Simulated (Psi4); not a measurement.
# CH3BF3Ge+ (SMILES [CH3][Ge+]([F])[B](F)F): revPBE/def2-SVP, part 2 of 2

Psi4 1.11.

**3. The distorted shape: energy and forces at revPBE/def2-SVP**

The input, input.in:

```
memory 1.6 GB

molecule molecule1 {
  1 1
  C     -2.79390905    -1.21557767     1.27102412
  Ge     0.90156377    -0.39356570     1.30721238
  F      0.97189937     2.87350621     1.27026823
  B      5.01198265    -1.30645460     1.36346952
  F      6.48768868     0.59351384     1.47286577
  F      5.71771977    -3.61167481     1.28429000
  H     -3.12597173    -3.24950879     1.16659786
  H     -4.27820767     0.53033274    -1.67267218
  H     -3.61518403    -0.42835556     3.00354393
  units au
  symmetry c1
  no_reorient
  no_com
}

set globals {
  basis                def2-SVP
  reference            rks
  puream               true
  e_convergence        1e-09
  d_convergence        1e-08
  scf_type             pk
  dft_radial_points    99
  dft_spherical_points 590
}

result, w = gradient('revpbe', return_wfn=True)
oeprop(w, 'LOWDIN_CHARGES', 'MAYER_INDICES', 'DIPOLE')
print_variables()
```

Started as:

```
psi4 -n 1 input.in input.out
```

input.out:

```text
Psi4 1.11 release

gradient() will perform analytic gradient computation.

   => Loading Basis Set <=

    Name: DEF2-SVP
    Role: ORBITAL
    Keyword: BASIS

         ---------------------------------------------------------
                                   SCF
                              RKS Reference
                        1 Threads,   1525 MiB Core
         ---------------------------------------------------------

  ==> Geometry <==

    Molecular point group: c1
    Full point group: C1

    Geometry (in Bohr), charge = 1, multiplicity = 1:

       Center              X                  Y                   Z               Mass
    ------------   -----------------  -----------------  -----------------  -----------------
         C           -2.793909050000    -1.215577670000     1.271024120000    12.000000000000
         GE           0.901563770000    -0.393565700000     1.307212380000    73.921177761000
         F            0.971899370000     2.873506210000     1.270268230000    18.998403162730
         B            5.011982650000    -1.306454600000     1.363469520000    11.009305360000
         F            6.487688680000     0.593513840000     1.472865770000    18.998403162730
         F            5.717719770000    -3.611674810000     1.284290000000    18.998403162730
         H           -3.125971730000    -3.249508790000     1.166597860000     1.007825032230
         H           -4.278207670000     0.530332740000    -1.672672180000     1.007825032230
         H           -3.615184030000    -0.428355560000     3.003543930000     1.007825032230

  Running in c1 symmetry.

  Rotational constants: A =      0.10588  B =      0.02666  C =      0.02408 [cm^-1]
  Rotational constants: A =   3174.31010  B =    799.18045  C =    721.78255 [MHz]
  Nuclear repulsion =  427.921126406757537

  Charge       = 1
  Multiplicity = 1
  Electrons    = 72
  Nalpha       = 36
  Nbeta        = 36

  ==> Algorithm <==

  SCF Algorithm Type is PK.
  DIIS enabled.
  MOM disabled.
  Fractional occupation disabled.
  Guess Type is SAD.
  Energy threshold   = 1.00e-09
  Density threshold  = 1.00e-08
  Integral threshold = 1.00e-12

  ==> Primary Basis <==

  Basis Set: DEF2-SVP
    Blend: DEF2-SVP
    Number of shells: 51
    Number of basis functions: 117
    Number of Cartesian functions: 125
    Spherical Harmonics?: true
    Max angular momentum: 2

  ==> DFT Potential <==

   => LibXC <=

    Version 7.1.2

   => Composite Functional: REVPBE <=

    revPBE GGA Exchange-Correlation Functional

    Deriv               =              1
    GGA                 =           TRUE
    Meta                =          FALSE

    Exchange Hybrid     =          FALSE
    MP2 Hybrid          =          FALSE

   => Exchange Functionals <=

    1.0000   XC_GGA_X_PBE_R

   => Correlation Functionals <=

    1.0000     XC_GGA_C_PBE

   => LibXC Density Thresholds  <==

    XC_GGA_C_PBE:  1.00E-12
    XC_GGA_X_PBE_R:  1.00E-15

   => Molecular Quadrature <=

    Radial Scheme          =       TREUTLER
    Pruning Scheme         =           NONE
    Nuclear Scheme         =       TREUTLER

    Blocking Scheme        =         OCTREE
    BS radius alpha        =              1
    Pruning alpha          =              1
    Radial Points          =             99
    Spherical Points       =            590
    Total Points           =         500642
    Total Blocks           =           3592
    Max Points             =            256
    Max Functions          =            113
    Weights Tolerance      =       1.00E-15

  ==> Integral Setup <==

  Using in-core PK algorithm.
   Calculation information:
      Number of atoms:                   9
      Number of AO shells:              51
      Number of primitives:            105
      Number of atomic orbitals:       125
      Number of basis functions:       117

      Integral cutoff                 1.00e-12
      Number of threads:                 1

  Performing in-core PK
  Using 47658312 doubles for integral storage.
  We computed 622735 shell quartets total.
  Whereas there are 879801 unique shell quartets.

  ==> DiskJK: Disk-Based J/K Matrices <==

    J tasked:                  Yes
    K tasked:                   No
    wK tasked:                  No
    Memory [MiB]:             1029
    Schwarz Cutoff:          1E-12

  Cached 11.1% of DFT collocation blocks in 0.111 [GiB].

  Minimum eigenvalue in the overlap matrix is 6.0694385292E-03.
  Reciprocal condition number of the overlap matrix is 1.3157757937E-03.
    Using symmetric orthogonalization.

  ==> Pre-Iterations <==

  SCF Guess: Superposition of Atomic Densities via on-the-fly atomic UHF (no occupation information).

   -------------------------
    Irrep   Nso     Nmo
   -------------------------
     A        117     117
   -------------------------
    Total     117     117
   -------------------------

  ==> Iterations <==

                        Total Energy        Delta E     RMS |[F,P]|

   @RKS iter SAD: -2436.75843419446710   -2.43676e+03   0.00000e+00
   @RKS iter   1: -2438.74623867020546   -1.98780e+00   2.09706e-02 ADIIS/DIIS
   @RKS iter   2: -2434.63299767730814    4.11324e+00   4.65134e-02 ADIIS/DIIS
   @RKS iter   3: -2440.10634475872894   -5.47335e+00   4.87001e-03 ADIIS/DIIS
   @RKS iter   4: -2440.10488241012126    1.46235e-03   3.28207e-03 ADIIS/DIIS
   @RKS iter   5: -2440.19127848782773   -8.63961e-02   8.38376e-04 ADIIS/DIIS
   @RKS iter   6: -2440.19748935064945   -6.21086e-03   2.67793e-04 ADIIS/DIIS
   @RKS iter   7: -2440.19762026728949   -1.30917e-04   1.66342e-04 ADIIS/DIIS
   @RKS iter   8: -2440.19781583901568   -1.95572e-04   3.67968e-05 DIIS
   @RKS iter   9: -2440.19782350522746   -7.66621e-06   8.32656e-06 DIIS
   @RKS iter  10: -2440.19782377163710   -2.66410e-07   4.09029e-06 DIIS
   @RKS iter  11: -2440.19782399098767   -2.19351e-07   8.78423e-07 DIIS
   @RKS iter  12: -2440.19782400096938   -9.98170e-09   1.90191e-07 DIIS
   @RKS iter  13: -2440.19782400107806   -1.08685e-10   1.19504e-07 DIIS
   @RKS iter  14: -2440.19782400119220   -1.14142e-10   1.61994e-08 DIIS
   @RKS iter  15: -2440.19782400119493   -2.72848e-12   5.53355e-09 DIIS
  Energy and wave function converged.

  ==> Post-Iterations <==

   Electrons on quadrature grid:
      Ntotal   =   71.9999997462 ; deviation = -2.538e-07

    Orbital Energies [Eh]
    ---------------------

    Doubly Occupied:

       1A   -397.320592     2A    -49.428610     3A    -44.049990
       4A    -44.046690     5A    -44.045261     6A    -24.510361
       7A    -24.509299     8A    -24.461416     9A    -10.171695
      10A     -6.865617    11A     -6.252327    12A     -4.475124
      13A     -4.466615    14A     -4.460210    15A     -1.383110
      16A     -1.373897    17A     -1.369169    18A     -1.368192
      19A     -1.363405    20A     -1.341734    21A     -1.319429
      22A     -1.228284    23A     -0.823590    24A     -0.724971
      25A     -0.697314    26A     -0.688315    27A     -0.648810
      28A     -0.638590    29A     -0.589835    30A     -0.580367
      31A     -0.576863    32A     -0.559251    33A     -0.553870
      34A     -0.546062    35A     -0.493500    36A     -0.469978

    Virtual:

      37A     -0.355364    38A     -0.308853    39A     -0.265711
      40A     -0.220394    41A     -0.207873    42A     -0.119425
      43A     -0.083348    44A     -0.071323    45A     -0.030889
      46A     -0.008076    47A      0.035877    48A      0.063418
      49A      0.116181    50A      0.136746    51A      0.138309
      52A      0.161577    53A      0.169732    54A      0.179347
      55A      0.209650    56A      0.218961    57A      0.257803
      58A      0.283297    59A      0.301793    60A      0.321014
      61A      0.383848    62A      0.428032    63A      0.431765
      64A      0.436240    65A      0.523940    66A      0.571476
      67A      0.811031    68A      0.816584    69A      0.850641
      70A      0.895899    71A      0.952797    72A      0.966546
      73A      0.996915    74A      1.003444    75A      1.011115
      76A      1.036268    77A      1.067326    78A      1.090422
      79A      1.099902    80A      1.151730    81A      1.173521
      82A      1.210984    83A      1.300336    84A      1.307386
      85A      1.339119    86A      1.388047    87A      1.415024
      88A      1.463728    89A      1.513375    90A      1.568890
      91A      1.632572    92A      1.652401    93A      1.842473
      94A      1.908800    95A      1.998025    96A      2.049571
      97A      2.101748    98A      2.146842    99A      2.249980
     100A      2.329143   101A      2.488926   102A      2.619104
     103A      2.715615   104A      2.721896   105A      2.735726
     106A      2.774266   107A      2.789658   108A      2.803413
     109A      2.814134   110A      2.843172   111A      2.962073
     112A      2.987267   113A      3.156351   114A      3.157782
     115A      3.301916   116A      3.513305   117A      3.629947

    Final Occupation by Irrep:
              A
    DOCC [    36 ]
    NA   [    36 ]
    NB   [    36 ]

  @RKS Final Energy: -2440.19782400119493

   => Energetics <=

    Nuclear Repulsion Energy =            427.9211264067575371
    One-Electron Energy =               -4234.2984878822544488
    Two-Electron Energy =                1486.4801957717299956
    DFT Exchange-Correlation Energy =    -120.3006582974280718
    Empirical Dispersion Energy =           0.0000000000000000
    VV10 Nonlocal Energy =                  0.0000000000000000
    Total Energy =                      -2440.1978240011949310

Computation Completed

Properties will be evaluated at   0.000000,   0.000000,   0.000000 [a0]

Properties computed using the SCF density matrix

 Multipole Moments:

 ------------------------------------------------------------------------------------
     Multipole            Electronic (a.u.)      Nuclear  (a.u.)        Total (a.u.)
 ------------------------------------------------------------------------------------

 L = 1.  Multiply by 2.5417464519 to convert [e a0] to [Debye]
 Dipole X            :       -144.0921515          144.7229065            0.6307550
 Dipole Y            :         29.5481124          -30.8692659           -1.3211535
 Dipole Z            :        -93.8654743           95.0185741            1.1530998
 Magnitude           :                                                    1.8635819

 ------------------------------------------------------------------------------------

	total time  =         42 seconds =       0.70 minutes

         ------------------------------------------------------------
                                   SCF GRAD
         ------------------------------------------------------------

  ==> Geometry <==

    Molecular point group: c1
    Full point group: C1

    Geometry (in Bohr), charge = 1, multiplicity = 1:

       Center              X                  Y                   Z               Mass
    ------------   -----------------  -----------------  -----------------  -----------------
         C           -2.793909050000    -1.215577670000     1.271024120000    12.000000000000
         GE           0.901563770000    -0.393565700000     1.307212380000    73.921177761000
         F            0.971899370000     2.873506210000     1.270268230000    18.998403162730
         B            5.011982650000    -1.306454600000     1.363469520000    11.009305360000
         F            6.487688680000     0.593513840000     1.472865770000    18.998403162730
         F            5.717719770000    -3.611674810000     1.284290000000    18.998403162730
         H           -3.125971730000    -3.249508790000     1.166597860000     1.007825032230
         H           -4.278207670000     0.530332740000    -1.672672180000     1.007825032230
         H           -3.615184030000    -0.428355560000     3.003543930000     1.007825032230

  Nuclear repulsion =  427.921126406757537

  ==> Basis Set <==

  Basis Set: DEF2-SVP
    Blend: DEF2-SVP
    Number of shells: 51
    Number of basis functions: 117
    Number of Cartesian functions: 125
    Spherical Harmonics?: true
    Max angular momentum: 2

  ==> DirectJKGrad: Integral-Direct SCF Gradients <==

    Gradient:                    1
    J tasked:                  Yes
    K tasked:                   No
    wK tasked:                  No
    Integrals threads:           1
    Schwarz Cutoff:          1E-12

  ==> DFT Potential <==

   => LibXC <=

    Version 7.1.2

   => Composite Functional: REVPBE <=

    revPBE GGA Exchange-Correlation Functional

    Deriv               =              1
    GGA                 =           TRUE
    Meta                =          FALSE

    Exchange Hybrid     =          FALSE
    MP2 Hybrid          =          FALSE

   => Exchange Functionals <=

    1.0000   XC_GGA_X_PBE_R

   => Correlation Functionals <=

    1.0000     XC_GGA_C_PBE

   => LibXC Density Thresholds  <==

    XC_GGA_C_PBE:  1.00E-12
    XC_GGA_X_PBE_R:  1.00E-15

   => Molecular Quadrature <=

    Radial Scheme          =       TREUTLER
    Pruning Scheme         =           NONE
    Nuclear Scheme         =       TREUTLER

    Blocking Scheme        =         OCTREE
    BS radius alpha        =              1
    Pruning alpha          =              1
    Radial Points          =             99
    Spherical Points       =            590
    Total Points           =         500642
    Total Blocks           =           3592
    Max Points             =            256
    Max Functions          =            113
    Weights Tolerance      =       1.00E-15

  -Total Gradient:
     Atom            X                  Y                   Z
    ------   -----------------  -----------------  -----------------
       1       -0.009078283211    -0.023675497418     0.042681243944
       2        0.017350147578    -0.001957548829     0.004377081580
       3       -0.001941503069    -0.006968735832    -0.000980910727
       4        0.025113097785     0.000392744709     0.001699757670
       5       -0.012653299101    -0.027277029430    -0.001707368483
       6       -0.003929127862     0.030512986169     0.000971376429
       7        0.005706141954     0.008921389054     0.009214415033
       8       -0.028513125919     0.032029558849    -0.054384978695
       9        0.007945601238    -0.011956622658    -0.001882176558

	total time  =         17 seconds =       0.28 minutes

Properties will be evaluated at   0.000000,   0.000000,   0.000000 [a0]
OEProp: No title given, name of density matrix used for the following properties is 'SCF density'

 Multipole Moments:

 ------------------------------------------------------------------------------------
     Multipole            Electronic (a.u.)      Nuclear  (a.u.)        Total (a.u.)
 ------------------------------------------------------------------------------------

 L = 1.  Multiply by 2.5417464519 to convert [e a0] to [Debye]
 Dipole X            :       -144.0921515          144.7229065            0.6307550
 Dipole Y            :         29.5481124          -30.8692659           -1.3211535
 Dipole Z            :        -93.8654743           95.0185741            1.1530998
 Magnitude           :                                                    1.8635819

 ------------------------------------------------------------------------------------
  Lowdin Charges: (a.u.)
   Center  Symbol    Alpha    Beta     Spin     Total
       1     C     3.08242  3.08242  0.00000 -0.16484
       2    GE    15.63076 15.63076  0.00000  0.73849
       3     F     4.55287  4.55287  0.00000 -0.10574
       4     B     2.59489  2.59489  0.00000 -0.18978
       5     F     4.39984  4.39984  0.00000  0.20032
       6     F     4.40662  4.40662  0.00000  0.18676
       7     H     0.46714  0.46714  0.00000  0.06572
       8     H     0.40563  0.40563  0.00000  0.18875
       9     H     0.45984  0.45984  0.00000  0.08033

  Total alpha = 36.00000, Total beta = 36.00000, Total charge =  1.00000

  Mayer Bond Indices:

  Irrep: 1 Size: 9 x 9

                 1                   2                   3                   4                   5

    1     0.00000000000000     0.99809050220052     0.01904762420326     0.10105468248436     0.01248069698428
    2     0.99809050220052     0.00000000000000     1.17229741735478     0.65807924221305     0.04213125138690
    3     0.01904762420326     1.17229741735478     0.00000000000000     0.01634570111649     0.00146480304734
    4     0.10105468248436     0.65807924221305     0.01634570111649     0.00000000000000     1.52142247701256
    5     0.01248069698428     0.04213125138690     0.00146480304734     1.52142247701256     0.00000000000000
    6     0.00661916990189     0.03372356572527     0.00449176817166     1.51506240834087     0.03938945014087
    7     0.93023709106179     0.01999753434644     0.00612955950826     0.00144970045410     0.00003616403705
    8     0.83178678382202     0.09222337749024     0.00970106886517     0.01214888555412     0.00231530788629
    9     0.91705677400074     0.04176481112254     0.00146412405879     0.00663635026528     0.00088720643063

                 6                   7                   8                   9

    1     0.00661916990189     0.93023709106179     0.83178678382202     0.91705677400074
    2     0.03372356572527     0.01999753434644     0.09222337749024     0.04176481112254
    3     0.00449176817166     0.00612955950826     0.00970106886517     0.00146412405879
    4     1.51506240834087     0.00144970045410     0.01214888555412     0.00663635026528
    5     0.03938945014087     0.00003616403705     0.00231530788629     0.00088720643063
    6     0.00000000000000     0.00030752905023     0.00138494881304     0.00054494425771
    7     0.00030752905023     0.00000000000000     0.00586240013691    -0.00020020539611
    8     0.00138494881304     0.00586240013691     0.00000000000000     0.00401138068698
    9     0.00054494425771    -0.00020020539611     0.00401138068698     0.00000000000000

  Atomic Valences:

 #  #
 Irrep: 1
      1:    3.816373324658865
      2:    3.058307701839723
      3:    1.230942066325752
      4:    3.832199447440824
      5:    1.620127356925920
      6:    1.601523784401538
      7:    0.963819773198674
      8:    0.959434153254769
      9:    0.972165385426563

  Variable Map:
  ----------------------------------------------------------------------------
  "CURRENT ENERGY"              =>   -2440.197824001195
  "CURRENT REFERENCE ENERGY"    =>   -2440.197824001195
  "DD SOLVATION ENERGY"         =>       0.000000000000
  "DFT FUNCTIONAL TOTAL ENERGY" =>   -2440.197824001195
  "DFT TOTAL ENERGY"            =>   -2440.197824001195
  "DFT VV10 ENERGY"             =>       0.000000000000
  "DFT XC ENERGY"               =>    -120.300658297428
  "GRID ELECTRONS ALPHA"        =>      35.999999873089
  "GRID ELECTRONS BETA"         =>      35.999999873089
  "GRID ELECTRONS TOTAL"        =>      71.999999746179
  "NUCLEAR REPULSION ENERGY"    =>     427.921126406758
  "ONE-ELECTRON ENERGY"         =>   -4234.298487882254
  "PCM POLARIZATION ENERGY"     =>       0.000000000000
  "PE ENERGY"                   =>       0.000000000000
  "SCF ITERATION ENERGY"        =>   -2440.197824001195
  "SCF ITERATIONS"              =>      15.000000000000
  "SCF TOTAL ENERGY"            =>   -2440.197824001195
  "TWO-ELECTRON ENERGY"         =>    1486.480195771730
  "XC GRID RADIAL POINTS"       =>      99.000000000000
  "XC GRID SPHERICAL POINTS"    =>     590.000000000000
  "XC GRID TOTAL POINTS"        =>  500642.000000000000

  Array Variable Map:
  ----------------------------------------------------------------------------
  "CURRENT DIPOLE"              =>       0.630755030868 ... 1.153099810967 1 by 3
  "CURRENT GRADIENT"            =>      -0.009078283211 ... -0.001882176558 9 by 3
  "DFT TOTAL GRADIENT"          =>      -0.009078283211 ... -0.001882176558 9 by 3
  "DIPOLE"                      =>       0.630755030868 ... 1.153099810967 1 by 3
  "SCF DIPOLE"                  =>       0.630755030868 ... 1.153099810967 1 by 3
  "SCF TOTAL ENERGIES"          =>   -2436.758434194467 ... -2440.197824001195 1 by 16
  "SCF TOTAL GRADIENT"          =>      -0.009078283211 ... -0.001882176558 9 by 3

    Psi4 run time: 0:00:59.36
```

Run time: 62 s. Hardware: 1 thread of Intel Xeon Platinum 8259CL at 2.50GHz (Skylake/Cascade Lake), shared host; peak memory 0.73 GiB.

**4. What came out**

The summary covers parts 1 to 2.

Level: revPBE/def2-SVP.

| quantity | value |
| --- | --- |
| first shape: total energy | -2440.31591 Eh |
| first shape: HOMO energy | -13.30 eV |
| first shape: LUMO energy | -9.70 eV |
| first shape: HOMO–LUMO gap | 3.60 eV |
| distorted shape: total energy | -2440.19782 Eh |
| distorted shape: HOMO energy | -12.79 eV |
| distorted shape: LUMO energy | -9.67 eV |
| distorted shape: HOMO–LUMO gap | 3.12 eV |
| distorted shape: largest force on an atom | 3.561 eV/Å |
| energy change with the C1–H8 bond stretched from 1.097 to 1.974 Å | 3.213 eV |

With the C1–H8 bond stretched from 1.097 to 1.974 Å the energy rises by 3.21 eV (310 kJ/mol). The first shape isn't relaxed at this level, so the change isn't measured from a minimum. Mulliken charges (first shape) run from -0.25 on F3 to +0.70 on Ge2.
